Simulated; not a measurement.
# BaNa2: structure types compared

Which of 2 starting structures gives the lowest energy for BaNa2? Each is relaxed alike.

Computed with an electronic-structure code (DFT PBE, scalar-relativistic, plane waves, PAW, unless a step's input says otherwise).

**1. Starting point**

The structure is cubic, space group Fd-3m (No. 227). Conventional cell: a = 10.052 Å, b = 10.052 Å, c = 10.052 Å, α = 90.00°, β = 90.00°, γ = 90.00°. Around Na (site symmetry -3m) lie 6 Na at 3.55 Å. Ba (site symmetry -43m) is surrounded by 12 Na at 4.17 Å and 4 Ba at 4.35 Å.

Structure file:

```xyz
6
Lattice="0.0000 5.0260 5.0260 5.0260 0.0000 5.0260 5.0260 5.0260 0.0000" Properties=species:S:1:pos:R:3 pbc="T T T"
Na    6.2826    6.2826    6.2826
Na    6.2826    3.7695    3.7695
Na    3.7695    3.7695    6.2826
Na    3.7695    6.2826    3.7695
Ba    0.0000    0.0000    0.0000
Ba    2.5130    2.5130    2.5130
```

This is candidate A: cubic Laves (C15) type (Fd-3m, No. 227).

**2. Probe: one point at the start (candidate A)**

input.yaml

```yaml
crystal:
  lattice:
    - [0.0, 5.0260469046, 5.0260469046]
    - [5.0260469046, 0.0, 5.0260469046]
    - [5.0260469046, 5.0260469046, 0.0]
  atoms:
    - { symbol: Na, position: [0.625, 0.625, 0.625] }
    - { symbol: Na, position: [0.125, 0.625, 0.625] }
    - { symbol: Na, position: [0.625, 0.625, 0.125] }
    - { symbol: Na, position: [0.625, 0.125, 0.625] }
    - { symbol: Ba, position: [0.0, 0.0, 0.0] }
    - { symbol: Ba, position: [0.25, 0.25, 0.25] }
basis:
  ecutwfc: 420
kpoints:
  mp_grid: { grid: [4, 4, 4] }
hamiltonian:
  xc: pbe
scf:
  occupations: { method: gaussian, width: 0.1 }
  lower_state_search: "off"
output:
  forces: true
  stress: true
  eigenvalues: true
```

Run with:

```
$ dft run input.yaml --threads 1 --pin off --max-ram 2560MiB --backend cpu --events-out ev --progress --plain --runs-dir out
```

The log of the run, cut to the lines that bear on the results:

```text
[...]
SCF converged after 7 iterations
Free energy (F): -17844.749749 eV
[...]
E sigma→0 (E₀):  -17844.730050 eV
Entropy (-TS):   -0.039398 eV (-6.566 meV/atom)
Fermi energy:    4.091413 eV
[...]
--- Forces (eV/Å), atoms counted from 1 ---
  atom   1  Na     0.00000000    -0.00000000     0.00000000
  atom   2  Na     0.00000000    -0.00000000    -0.00000000
  atom   3  Na     0.00000000    -0.00000000    -0.00000000
  atom   4  Na     0.00000000     0.00000000     0.00000000
  atom   5  Ba    -0.00000000     0.00000000    -0.00000000
  atom   6  Ba     0.00000000     0.00000000    -0.00000000
[...]
--- Stress (GPa, compression-positive) ---
        0.726029       0.000000      -0.000000
        0.000000       0.726029      -0.000000
       -0.000000       0.000000       0.726029
  P = ⅓ Tr σ = 0.7260 GPa (7.260 kbar)
--- Band table (eV; the first three rows and the last of 8) ---
[...]
```

Run time: 3.7 s. Hardware: 1 thread of Intel Xeon Platinum 8488C (Sapphire Rapids), shared host; peak memory 0.49 GiB.

The probe gives pressure 0.7 GPa, largest force 0.00 eV/Å, gap on this mesh none (metal). The gap decides the next run's mesh: 8×8×8 points.

**3. Full relaxation (candidate A)**

input.yaml, as its differences from that of step 2:

```diff
@@ -15,3 +15,3 @@
 kpoints:
-  mp_grid: { grid: [4, 4, 4] }
+  mp_grid: { grid: [8, 8, 8] }
 hamiltonian:
@@ -20,3 +20,2 @@
   occupations: { method: gaussian, width: 0.1 }
-  lower_state_search: "off"
 output:
@@ -25 +24,10 @@
   eigenvalues: true
+  write_density: true
+  write_potential: true
+  elf: true
+  volumetric_format: npy
+relax:
+  adjacent_minimum: "off"
+  f_tol: 0.01
+  max_steps: 80
+  cell: { stress_tol: 0.05 }
```

Run with:

```
$ dft run input.yaml --threads 1 --pin off --max-ram 2560MiB --backend cpu --events-out ev --progress --plain --runs-dir out
```

The log of the run:

```text
Warning: RAYON_NUM_THREADS=1 ignored (pool sized by the plan → 1); use --threads N
Engine: dft, x86_64-unknown-linux-gnu
Pseudopotentials: kind: paw
Pseudopotential: Na, paw, valence charge 9, recommended cutoff 420 eV (normal), Na.paw
Pseudopotential: Ba, paw, valence charge 10, recommended cutoff 420 eV (normal), Ba.paw
Functional definition: PBE
  parameter kappa = 0.804
  parameter beta = 0.06672455060314922
  exchange = pbe_x(kappa = kappa, mu = beta*pi^2/3)
  correlation = pbe_c(beta = beta)
Crystal: 6 atoms, lattice volume = 253.927 Å³
Basis set: ecut = 420 eV, 4957 PW (Γ), exchange–correlation on 96×96×96 points (8 copies of the dense FFT grid, shifted against one another)
Bands: 34, of which v1, the nominal top of the filled ones, is band 28 counted from 1 (27 counted from 0)
Symmetry: 48 space group operations
Space group: Fd-3m (ITA 227), of the structure as read, at distance tolerance 6.3e-5 Å
k-points: 29 of 512
Non-local potential: Na, projectors of the file, l = 0: 3, l = 1: 2, l = 2: 1
Non-local potential: Ba, projectors of the file, l = 0: 3, l = 1: 2, l = 2: 2, l = 3: 2
PAW form: soft (Blöchl's): semilocal exchange-correlation on the pseudo side does not see the compensation charge
PAW one-centre angular grid: Na, 110 points (default); XC on 64 Gauss nodes
PAW one-centre angular grid: Ba, 194 points (default); XC on 64 Gauss nodes
Initial density: superposition of atomic densities (neutral atoms: chi_scale 0, normalization atom), corrected by the library's trained network
Initial wavefunctions: pseudopotential atomic-orbital guess
Functional: x = pbe(κ = 0.804, μ = 0.2195149727645171), c = pbe(β = 0.06672455060314922)
SCF iter   1: F=—  HF=-17844.798861 eV  |F-HF|=—  |Δ(HF+E_count)|=         —  Δρ=1.26e-3  dr2=8.07e-3  ethr=1.77e-3  ⟨swp⟩=9.4  Hψ=4762  notcnv=0
preconditioner: auto → Kerker (q_TF=auto, 2.121 Å⁻¹)  [metal: Δε(μ)=0.023 eV  Ē_g=1.944 eV  σ=0.100 eV  W_gap=0.13  n_scr=50 (ndim 8)  ℏωp=6.6 eV  f_vac=0.000  D(μ)=3.91/eV (n_scr^D=14)]
SCF iter   2: F=—  HF=-17844.797558 eV  |F-HF|=—  |Δ(HF+E_count)|=   1.30e-3  Δρ=8.44e-4  dr2=3.63e-3  ethr=1.44e-5  ⟨swp⟩=3.0  Hψ=2224  notcnv=0  defer=1
SCF iter   3: F=—  HF=-17844.797672 eV  |F-HF|=—  |Δ(HF+E_count)|=   1.14e-4  Δρ=4.49e-4  dr2=6.53e-4  ethr=6.47e-6  ⟨swp⟩=2.9  Hψ=1497  notcnv=0  defer=1
SCF iter   4: F=—  HF=-17844.797523 eV  |F-HF|=—  |Δ(HF+E_count)|=   1.49e-4  Δρ=1.76e-4  dr2=9.79e-5  ethr=1.17e-6  ⟨swp⟩=2.4  Hψ=1652  notcnv=0  defer=1
SCF iter   5: F=—  HF=-17844.797455 eV  |F-HF|=—  |Δ(HF+E_count)|=   6.80e-5  Δρ=5.27e-5  dr2=5.08e-6  ethr=1.75e-7  ⟨swp⟩=2.0  Hψ=1613  notcnv=0  defer=1
SCF iter   6: F=—  HF=-17844.797454 eV  |F-HF|=—  |Δ(HF+E_count)|=   4.87e-7  Δρ=1.96e-5  dr2=1.19e-6  ethr=9.07e-9  ⟨swp⟩=2.2  Hψ=1598  notcnv=0  defer=1
SCF iter   7: F=—  HF=-17844.797454 eV  |F-HF|=—  |Δ(HF+E_count)|=   1.38e-7  Δρ=8.03e-6  dr2=2.32e-7  ethr=2.12e-9  ⟨swp⟩=2.0  Hψ=1082  notcnv=0  defer=1
SCF iter   8: F=-17844.797454 eV  HF=-17844.797454 eV  |F-HF|=7.78e-9  |Δ(HF+E_count)|=   7.30e-8  Δρ=1.56e-6  dr2=8.65e-9  ethr=1.79e-10  ⟨swp⟩=12.7  Hψ=7071  notcnv=0
SCF 1 converged in 8 iterations: F = -17844.797454 eV  dr2 = 8.65e-9
relax step   1: F+E_penalty+E_count = -17844.79745424 eV  Δ(F+E_penalty+E_count) = +0.000e0 eV  max|allowed force component| = 1.879e-18 eV/Å  Δτ_max = 0.0000 Å  P = +0.765 GPa  Ω = 253.927 Å³  (8 SCF iters, dr2 threshold 1.00e-7 eV, accepted)
Crystal: 6 atoms, lattice volume = 259.688 Å³
Basis set: ecut = 420 eV, 5029 PW (Γ), exchange–correlation on 96×96×96 points (8 copies of the dense FFT grid, shifted against one another)
Initial density: handed on by an earlier stage of this run
Initial wavefunctions: those handed on with the density
iter 1 solved again at ethr=1.03e-6 eV; its pass at ethr=3.10e-3 eV (dr2=5.75e-4 eV) is discarded
SCF iter   1: F=—  HF=-17844.820670 eV  |F-HF|=—  |Δ(HF+E_count)|=         —  Δρ=2.76e-4  dr2=5.63e-4  ethr=1.03e-6  ⟨swp⟩=2.7  Hψ=5778  notcnv=0
preconditioner: auto → Kerker (q_TF=auto, 2.113 Å⁻¹)  [metal: Δε(μ)=0.046 eV  Ē_g=1.919 eV  σ=0.100 eV  W_gap=0.25  n_scr=50 (ndim 8)  ℏωp=6.5 eV  f_vac=0.000  D(μ)=3.95/eV (n_scr^D=14)]
SCF iter   2: F=—  HF=-17844.820633 eV  |F-HF|=—  |Δ(HF+E_count)|=   3.78e-5  Δρ=1.81e-4  dr2=2.98e-4  ethr=1.01e-6  ⟨swp⟩=1.0  Hψ=986  notcnv=0
SCF iter   3: F=—  HF=-17844.820562 eV  |F-HF|=—  |Δ(HF+E_count)|=   7.03e-5  Δρ=3.29e-5  dr2=9.71e-6  ethr=5.33e-7  ⟨swp⟩=2.0  Hψ=1101  notcnv=0
SCF iter   4: F=—  HF=-17844.820560 eV  |F-HF|=—  |Δ(HF+E_count)|=   2.42e-6  Δρ=1.67e-5  dr2=8.37e-7  ethr=1.73e-8  ⟨swp⟩=3.0  Hψ=1830  notcnv=0
SCF iter   5: F=-17844.820560 eV  HF=-17844.820560 eV  |F-HF|=2.68e-9  |Δ(HF+E_count)|=   1.26e-8  Δρ=2.65e-6  dr2=2.79e-8  ethr=1.07e-9  ⟨swp⟩=11.9  Hψ=7893  notcnv=0
SCF 2 converged in 5 iterations: F = -17844.820560 eV  dr2 = 2.79e-8
relax step   2: F+E_penalty+E_count = -17844.82055997 eV  Δ(F+E_penalty+E_count) = -2.311e-2 eV  max|allowed force component| = 2.265e-18 eV/Å  Δτ_max = 0.0000 Å  P = +0.527 GPa  Ω = 259.688 Å³  energy of the carried Pulay correction = -5.647e-5 eV  (5 SCF iters, dr2 threshold 6.00e-7 eV, accepted)
Crystal: 6 atoms, lattice volume = 273.414 Å³
Basis set: ecut = 420 eV, 5329 PW (Γ), exchange–correlation on 96×96×96 points (8 copies of the dense FFT grid, shifted against one another)
iter 1 solved again at ethr=5.13e-6 eV; its pass at ethr=3.10e-3 eV (dr2=2.87e-3 eV) is discarded
SCF iter   1: F=—  HF=-17844.844604 eV  |F-HF|=—  |Δ(HF+E_count)|=         —  Δρ=5.90e-4  dr2=2.85e-3  ethr=5.13e-6  ⟨swp⟩=2.1  Hψ=5897  notcnv=0
preconditioner: auto → Resta (q_TF=auto, 2.095 Å⁻¹)  ε∞=12.4  [insulator: Δε(μ)=0.099 eV  Ē_g=1.878 eV  σ=0.100 eV  W_gap=0.52  n_scr=50 (ndim 8)  ℏωp=6.4 eV  f_vac=0.000  D(μ)=4.13/eV (n_scr^D=14)  ε∞_Penn≈12.4]
SCF iter   2: F=—  HF=-17844.844218 eV  |F-HF|=—  |Δ(HF+E_count)|=   3.85e-4  Δρ=3.79e-4  dr2=1.35e-3  ethr=5.08e-6  ⟨swp⟩=1.3  Hψ=1000  notcnv=0
SCF iter   3: F=—  HF=-17844.843955 eV  |F-HF|=—  |Δ(HF+E_count)|=   2.63e-4  Δρ=5.16e-5  dr2=1.52e-5  ethr=2.41e-6  ⟨swp⟩=2.0  Hψ=1151  notcnv=0
SCF iter   4: F=—  HF=-17844.843928 eV  |F-HF|=—  |Δ(HF+E_count)|=   2.79e-5  Δρ=3.28e-5  dr2=3.22e-6  ethr=2.72e-8  ⟨swp⟩=2.2  Hψ=1723  notcnv=0
SCF iter   5: F=—  HF=-17844.843929 eV  |F-HF|=—  |Δ(HF+E_count)|=   1.17e-6  Δρ=2.46e-5  dr2=1.08e-6  ethr=5.75e-9  ⟨swp⟩=2.0  Hψ=1799  notcnv=0
SCF iter   6: F=-17844.843928 eV  HF=-17844.843928 eV  |F-HF|=4.42e-8  |Δ(HF+E_count)|=   5.42e-7  Δρ=6.31e-6  dr2=6.08e-8  ethr=1.07e-9  ⟨swp⟩=12.9  Hψ=9569  notcnv=0
SCF 3 converged in 6 iterations: F = -17844.843928 eV  dr2 = 6.08e-8
  Residual-converged pass: ⟨swp⟩=1.0  Hψ=1102  notcnv=0  max |occ|·‖R‖ = 7.0e-9 eV (tolerance 1.0e-8 eV)  dr2=6.08e-8  dr2_onsite=2.32e-8  max |Δocc| = 9.9e-11
relax step   3: F+E_penalty+E_count = -17844.84392813 eV  Δ(F+E_penalty+E_count) = -2.337e-2 eV  max|allowed force component| = 6.047e-18 eV/Å  Δτ_max = 0.0000 Å  P = +0.039 GPa  Ω = 273.414 Å³  energy of the carried Pulay correction = -1.861e-4 eV  (6 SCF iters, dr2 threshold 6.00e-7 eV, accepted)
Basis set: ecut = 420 eV, 5329 PW (Γ), exchange–correlation on 100×100×100 points (8 copies of the dense FFT grid, shifted against one another)
Initial wavefunctions: pseudopotential atomic-orbital guess (no wavefunctions were taken with the density)
iter 1 solved again at ethr=3.07e-7 eV; its pass at ethr=3.10e-3 eV (dr2=1.72e-4 eV) is discarded
SCF iter   1: F=—  HF=-17844.839234 eV  |F-HF|=—  |Δ(HF+E_count)|=         —  Δρ=3.83e-4  dr2=1.13e-5  ethr=3.07e-7  ⟨swp⟩=3.8  Hψ=8017  notcnv=0
preconditioner: auto → Kerker (q_TF=auto, 2.095 Å⁻¹)  [metal: Δε(μ)=0.094 eV  Ē_g=1.871 eV  σ=0.100 eV  W_gap=0.49  n_scr=50 (ndim 8)  ℏωp=6.4 eV  f_vac=0.000  D(μ)=4.12/eV (n_scr^D=14)]
SCF iter   2: F=—  HF=-17844.842991 eV  |F-HF|=—  |Δ(HF+E_count)|=   3.76e-3  Δρ=1.93e-4  dr2=2.46e-6  ethr=2.02e-8  ⟨swp⟩=2.0  Hψ=1695  notcnv=0
SCF iter   3: F=—  HF=-17844.844062 eV  |F-HF|=—  |Δ(HF+E_count)|=   1.07e-3  Δρ=1.31e-5  dr2=3.05e-7  ethr=4.40e-9  ⟨swp⟩=2.4  Hψ=1840  notcnv=0
SCF iter   4: F=—  HF=-17844.844065 eV  |F-HF|=—  |Δ(HF+E_count)|=   3.77e-6  Δρ=6.23e-6  dr2=1.98e-7  ethr=5.45e-10  ⟨swp⟩=2.0  Hψ=1084  notcnv=0
SCF iter   5: F=—  HF=-17844.844066 eV  |F-HF|=—  |Δ(HF+E_count)|=   8.03e-7  Δρ=1.44e-6  dr2=7.26e-9  ethr=3.54e-10  ⟨swp⟩=2.1  Hψ=1109  notcnv=0
SCF iter   6: F=—  HF=-17844.844066 eV  |F-HF|=—  |Δ(HF+E_count)|=   9.71e-9  Δρ=2.69e-7  dr2=2.48e-10  ethr=1.30e-11  ⟨swp⟩=2.8  Hψ=1732  notcnv=0
SCF iter   7: F=-17844.844066 eV  HF=-17844.844066 eV  |F-HF|=7.28e-12  |Δ(HF+E_count)|=  1.42e-10  Δρ=8.82e-8  dr2=3.65e-11  ethr=1.00e-12  ⟨swp⟩=7.0  Hψ=5070  notcnv=0
SCF 4 converged in 7 iterations: F = -17844.844066 eV  dr2 = 3.65e-11
relax step   4: F+E_penalty+E_count = -17844.84406624 eV  Δ(F+E_penalty+E_count) = -1.381e-4 eV  max|allowed force component| = 6.397e-18 eV/Å  Δτ_max = 0.0000 Å  P = +0.039 GPa  Ω = 273.414 Å³  stress off target by 3.89e-2 GPa  SCF on the basis re-selected at this cell (its energy is not comparable with the rows above)  (7 SCF iters)
basis re-selected at this cell: Δ(F+E_penalty+E_count) = -1.381e-4 eV, ΔP = +0.000 GPa vs the last step (what re-selecting the basis moved, of the pressure what is left beyond the Pulay correction that the steps carried, after the strain that the cell walked since its last selection, with what the two solves' SCF thresholds leave and, on support functions, any second-order correction that the steps lacked; it is no measure of the basis error at this ecutwfc). The dense FFT grid was sized anew with the basis: this SCF ran on 50×50×50 points, the steps before it on 48×48×48, so part of this shift can come from that change (see relax.cell in the input reference). This SCF's stress stands 3.89e-2 GPa from its target on what of the cell is left free (relax.cell.stress_tol is 5.00e-2 GPa) and its largest allowed force component is 6.40e-18 eV/Å (relax.f_tol is 1.00e-2 eV/Å): within both
SCF converged after 7 iterations
Free energy (F): -17844.844066 eV
Harris-Foulkes:  -17844.844066 eV  (|F-HF|=7.28e-12)
Internal energy: -17844.823476 eV  (E = F + TS)
E sigma→0 (E₀):  -17844.833771 eV
Entropy (-TS):   -0.020590 eV (-3.432 meV/atom)
Fermi energy:    3.689656 eV
--- Per-component energies (eV) ---
  E_band       = -1102.990617
  E_kinetic    = 813.315280
  E_local      = -6637.058330  (includes V_loc(G=0)·N_el)
  E_nonlocal   = 574.526885
  E_hartree    = 2420.712739
  E_xc         = -486.404395
  E_vxc        = -464.163888  (∫ρ·V_xc dr)
  E_paw        = -11504.160657  (= ΣΔE_a)
  E_vpaw       = -231.035920  (= ΣTr[D̂ρ^β])
  E_aug_tail   = -0.000112  (compensation charges beyond the density's cutoff)
  E_ewald      = -3025.754886
  E_smearing   = -0.020590  (= −TS)
  E_closure    = 0.000000  (closes the sum)
  Σ components = -17844.844066   (vs F -17844.844066, Δ=0.00e0)
--- Forces (eV/Å), atoms counted from 1 ---
  atom   1  Na    -0.00000000    -0.00000000     0.00000000
  atom   2  Na    -0.00000000    -0.00000000     0.00000000
  atom   3  Na    -0.00000000     0.00000000    -0.00000000
  atom   4  Na    -0.00000000    -0.00000000    -0.00000000
  atom   5  Ba    -0.00000000    -0.00000000    -0.00000000
  atom   6  Ba     0.00000000     0.00000000     0.00000000
  max |Σ_I F_I| component: 1.08e-18 eV/Å
--- Stress (GPa, compression-positive) ---
        0.038924       0.000000      -0.000000
        0.000000       0.038924       0.000000
       -0.000000       0.000000       0.038924
  P = ⅓ Tr σ = 0.0389 GPa (0.389 kbar)
--- Band table (eV; the first three rows and the last of 29) ---
  k-point 0: bands = ["-49.0003", "-48.9985", "-48.9985", "-48.9985", "-25.5005", "-25.4741", "-20.9549", "-20.9328", "-20.9328", "-20.9328", "-20.9252", "-20.9252", "-20.9116", "-20.9116", "-20.9116", "-20.9116", "-20.9116", "-20.9116", "-10.7164", "-10.7164", "-10.7164", "-10.5923", "-10.5923", "-10.5923", "0.5826", "3.8702", "3.8702", "4.0207", "4.0207", "4.0207", "4.1609", "4.1609", "4.1609", "4.7706"]
  k-point 1: bands = ["-49.0003", "-48.9986", "-48.9985", "-48.9985", "-25.4998", "-25.4748", "-20.9540", "-20.9326", "-20.9324", "-20.9324", "-20.9249", "-20.9249", "-20.9128", "-20.9122", "-20.9122", "-20.9116", "-20.9116", "-20.9116", "-10.7185", "-10.7185", "-10.7159", "-10.5933", "-10.5902", "-10.5902", "0.6650", "3.6433", "3.7369", "3.7369", "4.0545", "4.1358", "4.1358", "4.2360", "4.2360", "5.0113"]
  k-point 2: bands = ["-49.0001", "-48.9987", "-48.9985", "-48.9985", "-25.4978", "-25.4769", "-20.9515", "-20.9319", "-20.9313", "-20.9313", "-20.9241", "-20.9241", "-20.9159", "-20.9141", "-20.9141", "-20.9116", "-20.9116", "-20.9116", "-10.7233", "-10.7233", "-10.7150", "-10.5954", "-10.5854", "-10.5854", "0.9058", "3.0060", "3.5897", "3.5897", "3.9275", "4.2638", "4.2638", "4.4021", "4.4021", "5.1018"]
  k-point 28: bands = ["-48.9994", "-48.9994", "-48.9985", "-48.9985", "-25.4873", "-25.4873", "-20.9391", "-20.9391", "-20.9265", "-20.9265", "-20.9220", "-20.9220", "-20.9203", "-20.9203", "-20.9144", "-20.9144", "-20.9143", "-20.9143", "-10.7435", "-10.7435", "-10.6556", "-10.6556", "-10.5659", "-10.5659", "2.2515", "2.2515", "2.6788", "2.6788", "4.1191", "4.1191", "4.6089", "4.6089", "5.0706", "5.0706"]
--- Relaxed structure (3 steps of the walk, 3 accepted, 1 SCFs on fresh bases) ---
  F+E_penalty+E_count = -17844.84406624 eV   max|allowed force component| = 6.397e-18 eV/Å   (the final SCF, on the basis selected at the relaxed cell)
  cell:  # Å, volume = 273.4140 Å³
    - [1.1464587074015075e-34, 5.151459157989343, 5.151459157989345]
    - [5.151459157989345, 2.866146768503771e-35, 5.151459157989345]
    - [5.151459157989345, 5.151459157989343, 2.4521477908310027e-34]
  atoms:
    - { symbol: Na, position: [0.6250000000000002, 0.6249999999999998, 0.6250000000000002] }
    - { symbol: Na, position: [0.12500000000000017, 0.625, 0.625] }
    - { symbol: Na, position: [0.625, 0.625, 0.12500000000000022] }
    - { symbol: Na, position: [0.6250000000000002, 0.12499999999999989, 0.6250000000000002] }
    - { symbol: Ba, position: [3.9982130925596104e-35, -2.834007949135431e-35, -6.958620457266811e-35] }
    - { symbol: Ba, position: [0.25000000000000006, 0.25000000000000006, 0.25000000000000006] }
```

Wall time 61 s (1 thread of Intel Xeon Platinum 8488C (Sapphire Rapids), shared host); peak memory 0.62 GiB.

Step by step:

```
step  energy from step 1 (eV/cell)  largest force component (eV/Å)  pressure (GPa)  volume (Å³)
   1                        0.0000                          0.0000            0.77       253.93
   2                       -0.0231                          0.0000            0.53       259.69
   3                       -0.0465                          0.0000            0.04       273.41
   4                       -0.0466                          0.0000            0.04       273.41
```

Step 1 is the start. Step 4 repeats the geometry before it on a plane-wave basis chosen anew for that cell, so its energy need not be comparable with the rows above.

Lengths and angles in the start's conventional setting:

|  | before | after | change |
| --- | --- | --- | --- |
| a (Å) | 10.052 | 10.303 | +2.5 % |
| b (Å) | 10.052 | 10.303 | +2.5 % |
| c (Å) | 10.052 | 10.303 | +2.5 % |
| volume (Å³/atom) | 42.32 | 45.57 | +7.7 % |
| shortest distance (Å) | 3.554 | 3.643 | +2.5 % |
| space group (0.01 Å) | Fd-3m | Fd-3m | same |

The run keeps the 48 symmetry operations of the start, so it could not have lowered the symmetry.

The maps below are laid out on this run's own conventional cell (a, b, c = 10.303, 10.303, 10.303 Å).

Density in a lattice plane of the grid's cell (edges 10.30 and 10.30 Å, at 0.125 of the third edge), which holds Na.

Ten even steps from '0' (0.03 e/Å³) to '9' (13.18 e/Å³):
```
000000000000000000000000
000000003930000000000000
000000003930000000000000
000000000000000000000000
000000000000000000000000
000000000000000000000000
003930000000000000000000
003930000000000000000000
000000000000000000000000
000000000000000000000000
000000000000000000000000
000000000000000000003930
000000000000000000003930
000000000000000000000000
000000000000000000000000
000000000000000000000000
000000000000003930000000
000000000000003930000000
000000000000000000000000
000000000000000000000000
```
Columns run along the first of these edges and rows up along the second, over one cell in 24 and 20 even steps from the bottom left corner. Atoms in the plane (fractional): Na at (0.12, 0.62), Na at (0.62, 0.12), Na at (0.38, 0.88), Na at (0.88, 0.38).

ELF in the same plane.

Ten even steps from ' ' (0.03) to '@' (0.60):
```
**==....--##::  --**--  ::####********++::  ..==
....  ::++**  ::@@**@@::  **##++--::......    ..
..::--++##**  ::@@**@@::  **++::  ......    ....
********####::  --**--  ::##--....==**==..  ::++
%%--      --##--      --%%##::  ::##@@##::  ::##
::  --**--  ::####********++::  ..==**==....--##
  ::@@**@@::  **##++--::......    ......  ::++**
  ::@@**@@::  **++::  ......    ......::--++##**
::  --**--  ::##--....==**==..  ::++********####
##--      --%%##::  ::##@@##::  ::##%%--      --
::####********++::  ..==**==....--##::  --**--  
  **##++--::......    ......  ::++**  ::@@**@@::
  **++::  ......    ......::--++##**  ::@@**@@::
::##--....==**==..  ::++********####::  --**--  
%%##::  ::##@@##::  ::##%%--      --##--      --
**++::  ..==**==....--##::  --**--  ::####******
......    ......  ::++**  ::@@**@@::  **##++--::
....    ......::--++##**  ::@@**@@::  **++::  ..
**==..  ::++********####::  --**--  ::##--....==
@@##::  ::##%%--      --##--      --%%##::  ::##
```
Columns run along the first of these edges and rows up along the second, over one cell in 24 and 20 even steps from the bottom left corner. Atoms in the plane (fractional): Na at (0.12, 0.62), Na at (0.62, 0.12), Na at (0.38, 0.88), Na at (0.88, 0.38).

Both are smooth fields of the valence electrons: close to the nuclei they are not physical.

The highest ELF values outside the cores: 0.59 between the atoms, 2.1 Å from Na.

(Part 1 of 3 ends here.)
